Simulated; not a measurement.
**HF/STO-3G run of C5H8O2 (ethyl acrylate)**

What is the vertical singlet–triplet gap of C5H8O2 (ethyl acrylate) at HF/STO-3G? 

The calculation is run with an electronic-structure code.

51 further runs of the same task are left out: 51 set aside as unsound or not needed.

**1. The molecule**

C5H8O2: 15 atoms, total charge 0, spin state singlet. SMILES: `C=CC(=O)OCC`. The shape is that of a PBE0-D4/def2-TZVP optimisation. This is one conformer, not always the lowest.

Bond lengths: C1–C2 1.326 Å, C2–C3 1.477 Å, C3–O4 1.205 Å, C3–O5 1.338 Å, O5–C6 1.431 Å, C6–C7 1.505 Å, C1–H8 1.083 Å, C1–H9 1.084 Å, C2–H10 1.084 Å, C6–H11 1.093 Å, C6–H12 1.093 Å, C7–H13 1.092 Å, C7–H14 1.092 Å, C7–H15 1.092 Å. Some angles: C1–C2–C3 124.5°, C2–C3–O4 123.2°, C2–C3–O5 113.2°, O4–C3–O5 123.6°, C3–O5–C6 115.6°, O5–C6–C7 107.7°, C1–C2–H10 122.0°, C3–C2–H10 113.5°, C2–C1–H8 121.2°, C2–C1–H9 121.1°.

**2. The energy at HF/STO-3G**

The input, molecule.yaml:

```yaml
crystal:
  periodic: [false, false, false]
  atoms:
    - symbol: C
      position_ang: [-0.878700, 2.483100, -0.531070]
    - symbol: C
      position_ang: [-1.003580, 1.496170, -1.408270]
    - symbol: C
      position_ang: [-0.545410, 0.110730, -1.178610]
    - symbol: O
      position_ang: [-0.675010, -0.769630, -1.991360]
    - symbol: O
      position_ang: [0.024980, -0.064590, 0.018680]
    - symbol: C
      position_ang: [0.487550, -1.389780, 0.296030]
    - symbol: C
      position_ang: [1.095530, -1.384320, 1.672280]
    - symbol: H
      position_ang: [-0.416860, 2.319640, 0.435120]
    - symbol: H
      position_ang: [-1.235830, 3.481030, -0.756870]
    - symbol: H
      position_ang: [-1.463750, 1.644850, -2.378220]
    - symbol: H
      position_ang: [-0.356400, -2.080430, 0.223730]
    - symbol: H
      position_ang: [1.211090, -1.678650, -0.470410]
    - symbol: H
      position_ang: [0.359580, -1.094020, 2.424490]
    - symbol: H
      position_ang: [1.936570, -0.690430, 1.726120]
    - symbol: H
      position_ang: [1.460260, -2.383700, 1.918360]
basis:
  gaussian:
    orbitals: STO-3G
hamiltonian:
  xc: hf
accuracy: high
output: {orbitals: {seedname: orbitals}}
```

Launch:

```sh
dft run molecule.yaml --threads 1 --pin off --max-ram 3480MiB --events-out events.jsonl --progress --plain --runs-dir runs
```

Standard output:

```text
Warning: RAYON_NUM_THREADS=1 ignored (pool sized by the plan → 1); use --threads N
Functional definition: HF
  name "HF"
  exchange = exact_x
  correlation = 0
932 factors; integrals over basis functions are off by at most 4.8e-9 eV
mean field evaluation 1: about -9228.1146 eV, gradient 3.8e1 eV
mean field evaluation 2: about -9228.4751 eV, gradient 3.8e1 eV
mean field evaluation 4: about -9233.3953 eV, gradient 3.5e0 eV
mean field evaluation 8: about -9233.4726 eV, gradient 3.8e-2 eV
mean field -9233.46705200 eV, -339.3236554922 hartree, gradient 2.5e-8 eV, S^2 0.000000; 0 other end points of the search recorded, 0 dependent functions left out
reference -9233.46705200 eV, -339.3236554922 hartree; 27, 27 occupied and 16, 16 virtual orbitals, 932 factors
Total energy: -9233.46705200 eV, -339.3236554922 hartree
```

It took 0.62 s on 1 thread of Intel Xeon 6975P-C (Granite Rapids), shared host.

**3. The triplet at the same level**

The input, run.yaml:

```yaml
crystal:
  periodic: [false, false, false]
  atoms:
    - {symbol: C, position_ang: [-0.878700, 2.483100, -0.531070]}
    - {symbol: C, position_ang: [-1.003580, 1.496170, -1.408270]}
    - {symbol: C, position_ang: [-0.545410, 0.110730, -1.178610]}
    - {symbol: O, position_ang: [-0.675010, -0.769630, -1.991360]}
    - {symbol: O, position_ang: [0.024980, -0.064590, 0.018680]}
    - {symbol: C, position_ang: [0.487550, -1.389780, 0.296030]}
    - {symbol: C, position_ang: [1.095530, -1.384320, 1.672280]}
    - {symbol: H, position_ang: [-0.416860, 2.319640, 0.435120]}
    - {symbol: H, position_ang: [-1.235830, 3.481030, -0.756870]}
    - {symbol: H, position_ang: [-1.463750, 1.644850, -2.378220]}
    - {symbol: H, position_ang: [-0.356400, -2.080430, 0.223730]}
    - {symbol: H, position_ang: [1.211090, -1.678650, -0.470410]}
    - {symbol: H, position_ang: [0.359580, -1.094020, 2.424490]}
    - {symbol: H, position_ang: [1.936570, -0.690430, 1.726120]}
    - {symbol: H, position_ang: [1.460260, -2.383700, 1.918360]}
basis:
  gaussian: {orbitals: STO-3G}
magnetization: {spin_polarized: true, initial_magnetization: 2}
hamiltonian: {xc: hf}
accuracy: high
output: {orbitals: {seedname: orbitals}}
```

Launch:

```sh
dft run run.yaml --threads 1 --pin off --max-ram 3480MiB --events-out events.jsonl --progress --plain --runs-dir runs
```

Standard output:

```text
Warning: RAYON_NUM_THREADS=1 ignored (pool sized by the plan → 1); use --threads N
Functional definition: HF
  name "HF"
  exchange = exact_x
  correlation = 0
932 factors; integrals over basis functions are off by at most 4.8e-9 eV
mean field evaluation 1: about -9223.1395 eV, gradient 2.6e1 eV
mean field evaluation 2: about -9223.5331 eV, gradient 2.6e1 eV
mean field evaluation 4: about -9229.7195 eV, gradient 4.3e0 eV
mean field evaluation 8: about -9230.4381 eV, gradient 8.5e-1 eV
mean field evaluation 16: about -9228.8411 eV, gradient 5.7e0 eV
mean field evaluation 32: about -9230.0118 eV, gradient 5.0e-1 eV
mean field evaluation 64: about -9212.7678 eV, gradient 1.7e1 eV
mean field evaluation 96: about -9229.2784 eV, gradient 7.3e0 eV
mean field evaluation 128: about -9230.0177 eV, gradient 5.4e-1 eV
mean field -9231.05953870 eV, -339.2351810105 hartree, gradient 2.7e-8 eV, S^2 2.249733; 1 other end points of the search recorded, 0 dependent functions left out
reference -9231.05953870 eV, -339.2351810105 hartree; 28, 26 occupied and 15, 17 virtual orbitals, 932 factors
Total energy: -9231.05953870 eV, -339.2351810105 hartree
```

It took 3.3 s on 1 thread of Intel Xeon 6975P-C (Granite Rapids), shared host; peak memory 0.14 GiB.

**4. Summary of results**

At HF/STO-3G:

| quantity | value |
| --- | --- |
| singlet: total energy | -339.32366 Eh |
| singlet: HOMO energy | -8.58 eV |
| singlet: LUMO energy | 6.50 eV |
| singlet: HOMO–LUMO gap | 15.08 eV |
| triplet: total energy | -339.23518 Eh |
| triplet: HOMO energy (highest over α and β) | -4.64 eV |
| triplet: LUMO energy (lowest over α and β) | 6.19 eV |
| triplet: ⟨S²⟩ | 2.250 |
| vertical energy of the triplet above the singlet | 2.408 eV |

At this shape the triplet lies 2.41 eV (232 kJ/mol) above the singlet. In a minimal basis such a difference can be off by several eV, whatever the method. ⟨S²⟩ (triplet) is 2.25 where a pure triplet has 2.00: the reference is spin-contaminated.
